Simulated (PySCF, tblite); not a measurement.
# C6H18BP: geometry, infrared bands and NMR shifts

Aim: predict the infrared bands and NMR shifts of C6H18BP (`[BH3-][P+](CC)(CC)CC`).

Programs: tblite 0.8.0 and PySCF 2.14.0, with density-fitted response routines of our own. Each step states its level of theory. These are calculated values for one molecule in the gas phase, unless marked as measured. Atoms are numbered from 0 throughout.

## 1. The molecule as given

26 atoms, charge 0, multiplicity 1; geometry from: force field or distance geometry start.

Bonds of the start (Å): B0–P1 1.88, P1–C2 1.82, C2–C3 1.49, P1–C4 1.81, C4–C5 1.50, P1–C6 1.79, C6–C7 1.52, B0–H8 1.18, B0–H9 1.18, B0–H10 1.21, C2–H11 1.12, C2–H12 1.13, C3–H13 1.12, C3–H14 1.10, C3–H15 1.11, C4–H16 1.11, C4–H17 1.13, C5–H18 1.10, C5–H19 1.12, C5–H20 1.12, C6–H21 1.12, C6–H22 1.11, C7–H23 1.11, C7–H24 1.10, C7–H25 1.12.

## 2. Optimising the geometry with GFN2-xTB

What the job is given:

```
{"job": {"kind": "relax", "xc": "GFN2-xTB", "basis": "xTB"}, "charge": 0, "multiplicity": 1}
B     -0.040000     0.825400    -1.777500
P     -0.111200     0.044600    -0.069600
C     -1.721300    -0.777100     0.102100
C     -1.592800    -2.262300    -0.004600
C      1.120500    -1.257400     0.179400
C      2.536500    -0.766000     0.167100
C     -0.029800     1.360300     1.146400
C     -0.323500     2.707900     0.516800
H      0.071300     0.032800    -2.641200
H      0.799800     1.651400    -1.878000
H     -1.104400     1.375900    -1.911700
H     -2.431100    -0.379600    -0.662900
H     -2.083000    -0.507900     1.137000
H     -2.528800    -2.724800     0.391200
H     -1.369700    -2.567200    -1.038800
H     -0.790000    -2.676700     0.640600
H      0.989100    -1.798300     1.143500
H      0.969000    -1.980700    -0.672600
H      2.604600     0.329000     0.063000
H      3.069400    -1.257800    -0.680000
H      3.048100    -1.138000     1.095100
H     -0.834200     1.179100     1.903400
H      0.933600     1.453600     1.694300
H     -0.120400     3.479000     1.282000
H      0.320500     2.919800    -0.345400
H     -1.403000     2.757500     0.233700
```

The run is started by

```bash
OMP_NUM_THREADS=1 python probes_run.py task.json out
```

One launch serves the whole session: the jobs run in the order shown.

Output:

```text
step      E/eV     max force
  0    -700.64327    2.311
  1    -700.93556    1.151
  2    -701.04712    0.897
  3    -701.13396    0.532
  4    -701.19154    0.403
  5    -701.21882    0.285
  6    -701.23810    0.312
  7    -701.25817    0.333
  8    -701.28380    0.343
  9    -701.30785    0.281
 10    -701.32600    0.261
 11    -701.33962    0.245
 12    -701.35393    0.311
 13    -701.37374    0.304
 14    -701.39672    0.312
 15    -701.41458    0.238
 16    -701.42627    0.235
 17    -701.43545    0.190
 18    -701.44149    0.179
 19    -701.44637    0.167
 20    -701.45144    0.195
 21    -701.45681    0.194
 22    -701.46223    0.159
 23    -701.46732    0.172
 24    -701.47213    0.154
 25    -701.47697    0.174
 26    -701.48184    0.180
 27    -701.48626    0.177
 28    -701.48975    0.107
 29    -701.49255    0.094
 30    -701.49516    0.121
 31    -701.49796    0.177
 32    -701.50101    0.166
 33    -701.50381    0.097
 34    -701.50607    0.101
 35    -701.50814    0.097
 36    -701.51034    0.123
 37    -701.51247    0.111
 38    -701.51425    0.090
 39    -701.51585    0.090
 40    -701.51793    0.143
 41    -701.52135    0.197
 42    -701.52644    0.196
 43    -701.53238    0.184
 44    -701.53820    0.160
 45    -701.54358    0.129
 46    -701.54928    0.147
 47    -701.55559    0.144
 48    -701.56046    0.114
 49    -701.56269    0.115
 50    -701.56498    0.141
 51    -701.56744    0.110
 52    -701.57287    0.089
 53    -701.57587    0.132
 54    -701.58058    0.136
 55    -701.58546    0.144
 56    -701.59277    0.152
 57    -701.59948    0.160
 58    -701.60425    0.316
 59    -701.60947    0.159
 60    -701.61482    0.141
 61    -701.62334    0.139
 62    -701.62756    0.145
 63    -701.63250    0.132
 64    -701.63571    0.109
 65    -701.63811    0.094
 66    -701.63971    0.083
 67    -701.64116    0.087
 68    -701.64259    0.071
 69    -701.64398    0.079
 70    -701.64583    0.082
 71    -701.64798    0.099
 72    -701.65034    0.102
 73    -701.65291    0.105
 74    -701.65573    0.110
 75    -701.65877    0.117
 76    -701.66197    0.115
 77    -701.66534    0.129
 78    -701.66876    0.155
 79    -701.67171    0.110
 80    -701.67389    0.092
 81    -701.67507    0.135
 82    -701.67656    0.151
 83    -701.67775    0.102
 84    -701.67957    0.076
 85    -701.68020    0.081
 86    -701.68107    0.068
 87    -701.68206    0.058
 88    -701.68270    0.064
 89    -701.68381    0.079
 90    -701.68486    0.067
 91    -701.68593    0.065
 92    -701.68683    0.063
 93    -701.68777    0.071
 94    -701.68882    0.075
 95    -701.69003    0.072
 96    -701.69129    0.062
 97    -701.69241    0.069
 98    -701.69329    0.058
 99    -701.69399    0.054
100    -701.69471    0.042
101    -701.69532    0.047
102    -701.69584    0.048
103    -701.69638    0.050
104    -701.69702    0.049
105    -701.69782    0.053
106    -701.69874    0.065
107    -701.69976    0.069
108    -701.70096    0.073
109    -701.70248    0.082
110    -701.70409    0.084
111    -701.70540    0.073
112    -701.70619    0.062
113    -701.70684    0.057
114    -701.70754    0.050
115    -701.70833    0.045
116    -701.70885    0.048
117    -701.70924    0.043
118    -701.70960    0.048
119    -701.70997    0.039
120    -701.71026    0.030
121    -701.71049    0.028
122    -701.71071    0.029
123    -701.71099    0.032
124    -701.71128    0.033
125    -701.71152    0.036
126    -701.71172    0.032
127    -701.71190    0.032
128    -701.71210    0.032
129    -701.71227    0.026
130    -701.71240    0.019
131    -701.71252    0.021
132    -701.71262    0.018
133    -701.71272    0.020
134    -701.71283    0.021
135    -701.71298    0.029
136    -701.71315    0.030
137    -701.71334    0.030
138    -701.71351    0.028
139    -701.71367    0.024
140    -701.71384    0.033
141    -701.71402    0.030
142    -701.71419    0.030
143    -701.71435    0.030
144    -701.71450    0.024
145    -701.71465    0.022
146    -701.71475    0.020
147    -701.71483    0.018
148    -701.71488    0.009
```

Hardware: 1 thread of Arm Neoverse V2, shared host.

Relaxation path: (not every step is listed)

```tsv
step	energy from step 0 (eV)	largest force (eV/Å)
0	0.0000	2.3109
1	-0.2923	1.1514
2	-0.4038	0.8967
3	-0.4907	0.5320
4	-0.5483	0.4029
5	-0.5756	0.2849
6	-0.5948	0.3121
7	-0.6149	0.3327
8	-0.6405	0.3428
21	-0.8135	0.1942
34	-0.8628	0.1013
47	-0.9123	0.1440
60	-0.9715	0.1406
73	-1.0096	0.1045
86	-1.0378	0.0677
99	-1.0507	0.0539
112	-1.0629	0.0621
125	-1.0682	0.0361
138	-1.0702	0.0278
143	-1.0711	0.0301
144	-1.0712	0.0239
145	-1.0714	0.0220
146	-1.0715	0.0198
147	-1.0716	0.0178
148	-1.0716	0.0093
```

Distances of close pairs at the start and the end, largest changes first:

```tsv
bond	before (Å)	after (Å)	change (Å)
P1–C6	1.793	1.851	+0.058
B0–P1	1.879	1.924	+0.044
P1–C4	1.809	1.850	+0.041
P1–C2	1.816	1.851	+0.035
C2–H12	1.129	1.094	-0.035
C4–H17	1.128	1.093	-0.034
C5–H20	1.123	1.089	-0.034
C7–H25	1.117	1.088	-0.029
```

The end geometry stands in the next job.

## 3. Harmonic vibrations with GFN2-xTB

What the job is given:

```
{"job": {"kind": "ir", "xc": "GFN2-xTB", "basis": "xTB"}, "charge": 0, "multiplicity": 1}
B      0.193080     0.418772    -1.980087
P      0.008781     0.029829    -0.105343
C     -1.580968    -0.757051     0.422957
C     -1.942245    -1.935252    -0.471517
C      1.256928    -1.134186     0.609245
C      2.671650    -0.756004     0.193411
C      0.123992     1.465204     1.058006
C     -0.773054     2.614761     0.619435
H      0.364441    -0.639507    -2.505131
H      1.138786     1.142018    -2.062293
H     -0.830352     0.941854    -2.301433
H     -2.354637     0.011056     0.341481
H     -1.511200    -1.065653     1.470321
H     -2.935921    -2.310715    -0.232006
H     -1.927327    -1.623621    -1.513393
H     -1.232096    -2.750713    -0.349212
H      1.160663    -1.158168     1.698750
H      1.017687    -2.127848     0.220913
H      2.955504     0.210374     0.605423
H      2.732271    -0.693750    -0.890430
H      3.386247    -1.499548     0.542762
H     -0.122366     1.139422     2.073054
H      1.166907     1.794055     1.048017
H     -0.605774     3.491636     1.242978
H     -0.558506     2.874786    -0.414598
H     -1.823538     2.340864     0.691966
```

Output:

```text
mode    cm-1     km/mol
  1      48.0      0.13
  2      73.7      1.06
  3      74.3      1.08
  4     137.2      3.94
  5     140.0      3.77
  6     156.3      0.03
  7     165.3      2.10
  8     167.3      2.39
  9     204.4      0.06
 10     220.6      0.12
 11     221.6      0.16
 12     224.3      0.00
 13     293.8      2.91
 14     336.5      1.83
 15     337.0      1.88
 16     513.0      1.24
 17     676.0     10.46
 18     692.1     19.57
 19     692.3     20.05
 20     744.2     35.26
 21     744.8     33.73
 22     785.5     93.77
 23     786.7     30.24
 24     787.3     30.53
 25     975.0      2.66
 26     975.3      2.80
 27     988.2     24.92
 28    1015.9      6.39
 29    1016.0      6.34
 30    1017.7     16.16
 31    1073.9     14.38
 32    1078.1      6.83
 33    1078.5      6.88
 34    1092.6    158.31
 35    1217.8     17.49
 36    1218.2     15.04
 37    1221.8      2.75
 38    1225.1     22.75
 39    1225.5     24.76
 40    1252.7      5.73
 41    1256.9      3.04
 42    1257.3      3.20
 43    1407.1      0.77
 44    1407.6      4.68
 45    1407.7      5.01
 46    1430.4      0.05
 47    1440.2      0.27
 48    1440.7      0.22
 49    1492.5      0.94
 50    1492.9      6.71
 51    1493.2      7.75
 52    1497.2      7.50
 53    1498.1      1.69
 54    1498.4      1.38
 55    2410.8    209.57
 56    2413.5    210.09
 57    2430.0    120.33
 58    2928.2      3.54
 59    2929.1      3.52
 60    2935.4     85.26
 61    2947.2      3.18
 62    2951.0     19.61
 63    2952.4     20.17
 64    3017.3     37.21
 65    3017.7     45.76
 66    3018.0     48.79
 67    3028.4     14.98
 68    3029.4     39.43
 69    3030.9     35.13
 70    3042.0      7.69
 71    3042.2      9.57
 72    3045.1      9.06
```

Hardware: 1 thread of Arm Neoverse V2, shared host.

The strongest bands and the atoms that carry them (share of the mass-weighted mode):

```tsv
cm⁻¹	km/mol	atoms
786	93.8	P1 18 %, H16 11 %
1093	158.3	H9 26 %, H8 26 %, H10 26 %, B0 15 %
2411	209.6	H8 66 %, H10 13 %, H9 12 %
2414	210.1	H9 46 %, H10 45 %
2430	120.3	H9 36 %, H10 36 %, H8 27 %
2935	85.3	H16 35 %, H12 28 %, H21 23 %
3018	45.8	H23 83 %
3018	48.8	H20 81 %
```

## 4. Nuclear shieldings: PBE0/pcSseg-1

Same as in step 3 but for these lines:

```diff
@@ -1,2 +1,2 @@
-{"job": {"kind": "ir", "xc": "GFN2-xTB", "basis": "xTB"}, "charge": 0, "multiplicity": 1}
+{"job": {"kind": "nmr", "xc": "PBE0", "basis": "pcSseg-1"}, "charge": 0, "multiplicity": 1}
 B      0.193080     0.418772    -1.980087
```

Method: GIAO PBE0/pcSseg-1 NMR shielding, non-relativistic, gas phase.

Output:

```text
coarse grid: 20392 points
cycle   1  E = -605.0305787087  dE =  4.831e-01  |g| = 5.583e-01  |ddm| = 4.232e+00
cycle   2  E = -605.0343001855  dE = -3.721e-03  |g| = 5.621e-01  |ddm| = 1.199e+00
cycle   3  E = -605.1234315910  dE = -8.913e-02  |g| = 3.443e-02  |ddm| = 5.870e-01
cycle   4  E = -605.1236630748  dE = -2.315e-04  |g| = 1.588e-02  |ddm| = 5.467e-02
cycle   5  E = -605.1237303733  dE = -6.730e-05  |g| = 3.521e-03  |ddm| = 1.958e-02
cycle   6  E = -605.1237333923  dE = -3.019e-06  |g| = 5.186e-04  |ddm| = 3.750e-03
final grid: 187080 points
cycle   7  E = -605.1733178908  dE = -6.398e-05  |g| = 1.107e-02  |ddm| = 4.390e-02
cycle   8  E = -605.1733118923  dE =  5.998e-06  |g| = 1.227e-02  |ddm| = 1.834e-02
cycle   9  E = -605.1733499703  dE = -3.808e-05  |g| = 5.729e-04  |ddm| = 9.553e-03
cycle  10  E = -605.1733500586  dE = -8.828e-08  |g| = 2.066e-04  |ddm| = 8.805e-04
cycle  11  E = -605.1733500717  dE = -1.310e-08  |g| = 4.666e-05  |ddm| = 3.120e-04
cycle  12  E = -605.1733500722  dE = -5.125e-10  |g| = 1.411e-05  |ddm| = 6.969e-05
converged SCF energy = -605.1733500722

GIAO shielding tensors (ppm)
atom      isotropic    diamagn.    paramagn.     s11        s22        s33       span
  0 B      154.624     192.466     -37.842    153.329    153.544    156.998      3.669
  1 P      309.897     971.801    -661.904    287.419    289.366    352.905     65.486
  2 C      162.952     257.883     -94.931    149.219    163.177    176.459     27.240
  3 C      177.847     248.172     -70.325    170.546    175.914    187.083     16.537
  4 C      162.805     257.937     -95.132    149.076    162.872    176.466     27.390
  5 C      177.789     248.081     -70.292    170.483    176.060    186.823     16.340
  6 C      162.605     257.856     -95.251    148.483    162.975    176.357     27.874
  7 C      177.860     248.098     -70.237    170.563    175.817    187.201     16.638
  8 H       31.198      31.783      -0.585     28.098     29.512     35.984      7.886
  9 H       31.208      31.747      -0.539     28.072     29.532     36.021      7.949
 10 H       31.200      31.705      -0.505     28.052     29.507     36.041      7.989
 11 H       29.986      34.836      -4.850     24.062     30.434     35.461     11.399
 12 H       30.531      35.079      -4.548     26.015     29.508     36.071     10.056
 13 H       30.442      28.290       2.153     25.096     27.252     38.979     13.883
 14 H       30.290      30.812      -0.523     24.368     30.805     35.696     11.328
 15 H       30.837      31.516      -0.679     25.357     30.393     36.762     11.405
 16 H       30.536      35.107      -4.570     26.011     29.513     36.085     10.074
 17 H       29.995      34.882      -4.887     24.101     30.462     35.423     11.321
 18 H       30.852      31.522      -0.670     25.374     30.446     36.734     11.360
 19 H       30.282      30.760      -0.478     24.421     30.705     35.721     11.300
 20 H       30.457      28.283       2.174     25.109     27.259     39.002     13.893
 21 H       30.522      35.078      -4.555     25.985     29.541     36.040     10.055
 22 H       29.973      34.804      -4.830     24.105     30.403     35.412     11.307
 23 H       30.438      28.251       2.187     25.094     27.246     38.973     13.879
 24 H       30.301      30.769      -0.468     24.421     30.726     35.757     11.336
 25 H       30.835      31.480      -0.645     25.343     30.413     36.749     11.406
```

Run time: 64 s. Hardware: 1 thread of Arm Neoverse V2, shared host; peak memory 1.1 GiB.

The references, computed at this level on geometries of the same kind, shield at (ppm): 1H TMS 31.72, 13C TMS 186.9, 31P H3PO4 318.4, 11B BF3·OEt2 100.1. Their shielding less the atom's gives the shift. The references are single molecules in the gas phase, so shifts against H2O, NH3, PH3, H3PO4 or CFCl3 are not on the usual liquid scales and can be off by tens of ppm. Atoms listed in one row are averaged.

```tsv
atoms	environment	σ (ppm)	δ (ppm)	δ scaled to CDCl3
C2, C4, C6	sp3 CH2 bonded to P	162.8	24.1	21.6
C3, C5, C7	methyl carbon	177.8	9.1	7.0
H11, H12, H16, H17, H21, H22	hydrogen on an sp3 CH2 bonded to P	30.26	1.46	1.48
H13, H14, H15, H18, H19 and 4 more	hydrogen on a methyl carbon	30.53	1.19	1.23
H8, H9, H10	hydrogen on a boron bonded to P	31.20	0.52	–
B0	boron bonded to P, 3 H	154.6	-54.6	–
P1	phosphorus bonded to 3 C, B	309.9	8.5	–
```

The scaled column applies a straight-line fit of computed shieldings to shifts measured in CDCl3 (root-mean-square error 0.16 ppm for H, 1.9 ppm for C).

Charges from the same density, by scheme (e):

```tsv
atoms	Mulliken	IAO	Hirshfeld	ESP fit
B0	-0.22	-0.70	-0.17	-0.21
P1	0.26	1.03	0.38	0.59
C2, C4, C6	-0.43	-0.44	-0.10	-0.16
C3, C5, C7	-0.27	-0.41	-0.11	-0.29
```

Mayer bond orders: B0–P1 0.86, P1–C2 0.95, C2–C3 1.05, P1–C4 0.95, C4–C5 1.05, P1–C6 0.95, C6–C7 1.05.

The fields below are evaluated on a grid from the run's orbitals.

Frontier orbitals at PBE0/pcSseg-1, with the share of their density that lies nearest to each atom:

```tsv
orbital	energy (eV)	lies on
HOMO	-8.03	P1 28 %; B0 21 %; H8, H9, H10 about 9 % each
LUMO	1.01	H12, H16, H21 about 14 % each
```

ELF in a plane through or near 12 of the atoms.

Ten even steps from ' ' (0.00) to '@' (1.00):
```
                                                        
                                                        
                                                        
                                ..                      
                            ..@@@@%%::  ....            
                  ::%%@@**  --@@@@@@**##@@@@##          
        ++@@%%..  ++@@@@@@::  %%@@%%++@@@@@@@@::        
      ==@@@@@@%%--++%%@@%%::  ..++%%****####==          
      --@@@@@@####@@::::##++--**++==##==                
          ::**##****++%%%%----@@##--@@@@@@::            
        ..%%@@@@%%....--++----++++**@@@@@@**            
        ..%%@@@@--  ..--**%%%%==      ::::              
            ::    **@@@@**++==++::==++::                
                ::@@@@@@##**@@++##@@@@@@%%              
                  ++##==..::**++**%%@@@@##              
                        ..%%@@@@@@--....                
                        ..@@@@@@@@++                    
                          ..==++::                      
                                                        
                                                        
```
The map spans 12.1 Å across and 12.5 Å up, centred on the molecule. Atoms in the plane (x, y in Å): C2 (-0.2, -1.6), C4 (1.5, 0.7), C6 (-1.3, 1.0), H11 (-1.2, -2.0), H13 (0.6, -3.7), H15 (1.8, -2.4), H17 (2.3, -0.1), H18 (1.2, 2.8), H20 (2.9, 2.3), H22 (-1.1, 2.0), H23 (-3.5, 1.3), H25 (-3.0, -0.4).

On the surface of density 0.002 e/bohr³ the electrostatic potential runs from -1.53 to 1.06 V.

## 5. What came out

| quantity | value |
| --- | --- |
| strongest single infrared mode (GFN2-xTB) | 2414 cm⁻¹, 210 km/mol |
| zero-point energy (GFN2-xTB) | 141.6 kcal/mol |
| 13C shifts against TMS (PBE0/pcSseg-1, means over atoms taken as alike) | 24.1, 9.1 ppm |
| 1H shifts against TMS (PBE0/pcSseg-1, means over atoms taken as alike) | 1.46, 1.19, 0.52 ppm |
| 11B shifts against BF3·OEt2 (PBE0/pcSseg-1) | -54.6 ppm |
| 31P shifts against H3PO4 (PBE0/pcSseg-1) | 8.5 ppm |
| surface potential, least and greatest | -1.53 V and 1.06 V |

In words: Over 148 steps the energy fell by 1.072 eV; of the close pairs, P1–C6 changed most, 1.793 to 1.851 Å. All 72 modes are real, so the xTB geometry is a minimum. GFN2-xTB is a fitted tight-binding method: band positions and strengths are rough. Its intensities can rank the bands wrongly. At PBE0/pcSseg-1: The largest span, 65 ppm, is at P1, where the paramagnetic term is -662 ppm.
